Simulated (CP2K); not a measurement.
# CH6FNO2Si (SMILES NC(O)(F)O[SiH3]): AM1

What is the energy difference between two shapes of CH6FNO2Si at AM1? 

Program for the calculation: CP2K 2026.2.

1 further run of the same task is left out (set aside as unsound or not needed).

**1. The structure to begin with**

The species is CH6FNO2Si (12 atoms), meant as a singlet with charge 0. SMILES: `NC(O)(F)O[SiH3]`. The shape comes from a force field and isn't a relaxed structure. This is one conformer, not always the lowest.

Bond lengths: N1–C2 1.387 Å, C2–O3 1.417 Å, C2–F4 1.425 Å, C2–O5 1.399 Å, O5–Si6 1.634 Å, N1–H7 1.014 Å, N1–H8 0.973 Å, O3–H9 0.989 Å, Si6–H10 1.495 Å, Si6–H11 1.456 Å, Si6–H12 1.507 Å. Some angles: N1–C2–O3 110.1°, N1–C2–F4 107.9°, N1–C2–O5 108.4°, O3–C2–F4 107.7°, O3–C2–O5 113.6°, F4–C2–O5 109.0°, C2–O5–Si6 118.7°, C2–N1–H7 105.2°, C2–N1–H8 109.1°, C2–O3–H9 97.1°.

**2. Energy and forces at AM1**

Input file gas.inp:

```
&GLOBAL
   PROJECT gas
   RUN_TYPE ENERGY_FORCE
   PRINT_LEVEL MEDIUM
&END GLOBAL

&FORCE_EVAL
   METHOD QS
   &DFT
      CHARGE 0
      MULTIPLICITY 1
      &QS
         METHOD AM1
         EPS_DEFAULT 1.0E-10
         &SE
            &COULOMB
               CUTOFF [angstrom] 50
               RC_RANGE [angstrom] 0
            &END COULOMB
            &EXCHANGE
               CUTOFF [angstrom] 50
               RC_RANGE [angstrom] 0
            &END EXCHANGE
         &END SE
      &END QS
      &POISSON
         PERIODIC NONE
         POISSON_SOLVER ANALYTIC
      &END POISSON
      ! self-consistent field
      &SCF
         SCF_GUESS ATOMIC
         EPS_SCF 1.0E-07
         MAX_SCF 100
         ADDED_MOS 4
         &DIAGONALIZATION
            ALGORITHM STANDARD
         &END DIAGONALIZATION
         &MIXING
            METHOD DIRECT_P_MIXING
            ALPHA 0.4
         &END MIXING
      &END SCF
      ! extra output
      &PRINT
         &MOMENTS
            PERIODIC F
            REFERENCE COM
            MAX_MOMENT 1
         &END MOMENTS
         &MO ON
            ENERGIES T
            OCCUPATION_NUMBERS T
            NDIGITS 6
            &EACH
               QS_SCF 0
            &END EACH
            ADD_LAST NUMERIC
         &END MO
         &HIRSHFELD OFF
         &END HIRSHFELD
      &END PRINT
   &END DFT
   ! structure
   &SUBSYS
      &CELL
         ABC [angstrom] 14.4 14.6 13.9
         PERIODIC NONE
      &END CELL
      &COORD
         N     -1.193800     1.108500     1.217200
         C     -0.383100     0.660300     0.185100
         O     -0.933800     1.034800    -1.065100
         F      0.882500     1.302900     0.310900
         O     -0.208900    -0.720600     0.329500
         Si     0.987100    -1.453400    -0.508200
         H     -2.098100     0.682200     1.048100
         H     -0.835900     0.792000     2.064400
         H     -0.208400     1.648200    -1.338700
         H      0.667900    -2.910500    -0.605600
         H      1.109500    -0.876000    -1.838800
         H      2.291800    -1.323600     0.235400
      &END COORD
      &TOPOLOGY
         &CENTER_COORDINATES
         &END CENTER_COORDINATES
      &END TOPOLOGY
   &END SUBSYS
   ! extra output
   &PRINT
      &FORCES ON
      &END FORCES
   &END PRINT
&END FORCE_EVAL
```

Started as:

```sh
$ OMP_NUM_THREADS=1 cp2k.psmp -i gas.inp > gas.out 2>&1
```

Standard output:

```text
CP2K| version string:                                       CP2K version 2026.2
[...]
 GLOBAL| Method name                                                        CP2K
[...]
 GLOBAL| Run type                                                   ENERGY_FORCE
[...]
                             - Atoms:                                         12
[...]
                             - Spherical basis functions:                     30
[...]
 Number of electrons:                                                         38
[...]
     1 P_Mix/Diag. 0.40E+00    0.0     0.79963268       -51.4229608686 -5.14E+01
[...]
    19 DIIS/Diag.  0.71E-07    0.0     0.00000007       -59.8238550204 -1.14E-13
  *** SCF run converged in    19 steps ***
  Core-core repulsion energy [eV]:                           3710.24172815235170
  Core Hamiltonian energy [eV]:                             -2675.89384715098822
  Two-electron integral energy [eV]:                        -5324.47552748131329
  Electronic energy [eV]:                                   -5338.13161089164532
  Total energy [eV]:                                        -1627.88988273929363
  Atomic reference energy [eV]:                              1621.64506456740901
  Heat of formation [kcal/mol]:                              -144.00893956405858
[...]
 SE_DIPOLE| Moment [Debye]         -0.34803964       0.70798445       0.01002276
 SE_DIPOLE| Derivative [a.u.]       0.00000000       0.00000000       0.00000000
 ENERGY| Total FORCE_EVAL ( QS ) energy [hartree]            -59.823855020407947
 FORCES| Atomic forces [hartree/bohr]
 FORCES|   Atom     x               y               z               |f|
 FORCES|      1 -6.98722901E-02  1.19853755E-02  3.29655328E-02   7.81825588E-02
 FORCES|      2  4.49880065E-02  1.06360934E-02 -1.00132200E-02   4.73002303E-02
 FORCES|      3  4.43100725E-02 -5.76475397E-03  6.72002890E-03   4.51859901E-02
 FORCES|      4 -1.97430053E-02 -3.22726467E-02 -1.70827328E-02   4.15105980E-02
 FORCES|      5 -6.26311930E-02  6.23368481E-02  2.90148727E-02   9.30075900E-02
 FORCES|      6  8.86160971E-02 -6.37681724E-02 -4.67560039E-02   1.18765805E-01
 FORCES|      7 -3.44434775E-03  1.05335206E-02  7.85963924E-03   1.35864828E-02
 FORCES|      8  6.60398199E-03 -3.15658956E-03  2.88053692E-02   2.97207996E-02
 FORCES|      9 -2.07594551E-02 -1.20969931E-04 -2.19863417E-02   3.02385322E-02
 FORCES|     10  1.75153399E-03  1.21234805E-02  8.89774512E-04   1.22816265E-02
 FORCES|     11  2.68669721E-03 -9.09784831E-04 -1.26206585E-03   3.10465144E-03
 FORCES|     12 -1.25060981E-02 -1.62240071E-03 -9.15485306E-03   1.55835172E-02
 FORCES| Sum     1.55431223E-15 -3.60822483E-16 -9.43689571E-16
[...]
```

It took 0.28 s on 1 thread of Arm Neoverse V1, shared host.

**3. The distorted shape, same level**

Input file run.inp:

```
&GLOBAL
  PROJECT run
  RUN_TYPE ENERGY_FORCE
  PRINT_LEVEL MEDIUM
&END GLOBAL

&FORCE_EVAL
  METHOD QS
  &DFT
    &QS
      METHOD AM1
      EPS_DEFAULT 1.0E-10
      &SE
        &COULOMB
          CUTOFF [angstrom] 50
          RC_RANGE [angstrom] 0
        &END COULOMB
        &EXCHANGE
          CUTOFF [angstrom] 50
          RC_RANGE [angstrom] 0
        &END EXCHANGE
      &END SE
    &END QS
    &POISSON
      PERIODIC NONE
      POISSON_SOLVER ANALYTIC
    &END POISSON
    &SCF
      SCF_GUESS ATOMIC
      EPS_SCF 1.0E-07
      MAX_SCF 100
      ADDED_MOS 4
      &DIAGONALIZATION
        ALGORITHM STANDARD
      &END DIAGONALIZATION
      &MIXING
        METHOD DIRECT_P_MIXING
        ALPHA 0.4
      &END MIXING
    &END SCF
    &PRINT
      &MOMENTS
        PERIODIC F
        REFERENCE COM
        MAX_MOMENT 1
      &END MOMENTS
      &MO ON
        ENERGIES T
        OCCUPATION_NUMBERS T
        NDIGITS 6
        &EACH
          QS_SCF 0
        &END EACH
        ADD_LAST NUMERIC
      &END MO
      &HIRSHFELD OFF
      &END HIRSHFELD
    &END PRINT
  &END DFT
  &SUBSYS
    &CELL
      ABC 14.7 14.6 14
      PERIODIC NONE
    &END CELL
    &COORD
      N     -1.252362     1.009228     1.172915
      C     -0.280048     0.634470     0.180012
      O     -0.963700     1.046265    -1.054060
      F      0.923267     1.197816     0.228159
      O     -0.283287    -0.729750     0.351139
      Si     0.986746    -1.486487    -0.579281
      H     -2.207435     0.741910     1.058426
      H     -0.815138     0.847655     2.171416
      H     -0.251662     1.629004    -1.332276
      H      0.655033    -2.978265    -0.593485
      H      1.162184    -0.801603    -1.811363
      H      2.444712    -1.303783     0.263900
    &END COORD
    &TOPOLOGY
      &CENTER_COORDINATES
      &END CENTER_COORDINATES
    &END TOPOLOGY
  &END SUBSYS
  &PRINT
    &FORCES ON
    &END FORCES
  &END PRINT
&END FORCE_EVAL
```

Started as:

```sh
$ OMP_NUM_THREADS=1 cp2k.psmp run.inp > run.out
```

Standard output:

```text
CP2K| version string:                                       CP2K version 2026.2
[...]
 GLOBAL| Method name                                                        CP2K
[...]
 GLOBAL| Run type                                                   ENERGY_FORCE
[...]
                             - Atoms:                                         12
[...]
                             - Spherical basis functions:                     30
[...]
 Number of electrons:                                                         38
[...]
     1 P_Mix/Diag. 0.40E+00    0.0     0.79886429       -51.5027471639 -5.15E+01
[...]
    19 DIIS/Diag.  0.47E-07    0.0     0.00000008       -59.7987288407 -7.11E-14
  *** SCF run converged in    19 steps ***
  Core-core repulsion energy [eV]:                           3696.70807527316356
  Core Hamiltonian energy [eV]:                             -2672.85317160712520
  Two-electron integral energy [eV]:                        -5302.12213656646327
  Electronic energy [eV]:                                   -5323.91423989035684
  Total energy [eV]:                                        -1627.20616461719351
  Atomic reference energy [eV]:                              1621.64506456740901
  Heat of formation [kcal/mol]:                              -128.24202385662474
[...]
 SE_DIPOLE| Moment [Debye]         -1.09514779       0.71247206      -0.02597177
 SE_DIPOLE| Derivative [a.u.]       0.00000000       0.00000000       0.00000000
 ENERGY| Total FORCE_EVAL ( QS ) energy [hartree]            -59.798728840655173
 FORCES| Atomic forces [hartree/bohr]
 FORCES|   Atom     x               y               z               |f|
 FORCES|      1  2.79695778E-02  3.30556612E-02  9.82411221E-02   1.07360570E-01
 FORCES|      2 -1.37715118E-01 -6.24295108E-03  5.52948105E-03   1.37967400E-01
 FORCES|      3  5.76549374E-02 -2.17926811E-02  2.57329259E-02   6.67921869E-02
 FORCES|      4  4.61434144E-02  8.17689409E-03  1.56983509E-03   4.68885985E-02
 FORCES|      5  2.00508147E-02 -1.13771089E-03 -1.92813670E-02   2.78406299E-02
 FORCES|      6  5.99927910E-02 -4.28923761E-02  2.70772597E-02   7.85625158E-02
 FORCES|      7  1.47354791E-02 -7.30439610E-03 -3.81628803E-03   1.68835008E-02
 FORCES|      8 -3.58543252E-02  5.24649041E-03 -5.88556957E-02   6.91162153E-02
 FORCES|      9 -1.29377742E-02  1.51549565E-02 -3.36931842E-02   3.91444679E-02
 FORCES|     10  5.77768404E-03  2.28680801E-02 -3.14463587E-03   2.37953662E-02
 FORCES|     11  1.25634311E-03  1.64361489E-03 -1.25260485E-02   1.26957378E-02
 FORCES|     12 -4.70738237E-02 -6.77558191E-03 -2.68334045E-02   5.46066387E-02
 FORCES| Sum    -3.10862447E-15 -1.01307851E-15  1.94289029E-16
[...]
```

It took 0.28 s on 1 thread of Arm Neoverse V1, shared host.

**4. Results**

Level: AM1.

| quantity | value |
| --- | --- |
| first shape: total energy | -59.82386 Eh |
| first shape: dipole moment | 0.79 D |
| first shape: HOMO energy | -11.21 eV |
| first shape: LUMO energy | 0.68 eV |
| first shape: HOMO–LUMO gap | 11.89 eV |
| first shape: heat of formation at this unrelaxed shape | -144.0 kcal/mol |
| first shape: largest force on an atom | 6.107 eV/Å |
| distorted shape: total energy | -59.79873 Eh |
| distorted shape: dipole moment | 1.31 D |
| distorted shape: HOMO energy | -10.29 eV |
| distorted shape: LUMO energy | 0.65 eV |
| distorted shape: HOMO–LUMO gap | 10.95 eV |
| distorted shape: heat of formation at this unrelaxed shape | -128.2 kcal/mol |
| distorted shape: largest force on an atom | 7.095 eV/Å |
| energy change with the atoms displaced | 0.684 eV |

**Reading.** With the atoms displaced the energy rises by 0.68 eV (66.0 kJ/mol). The first shape isn't relaxed at this level, so the change isn't measured from a minimum. 
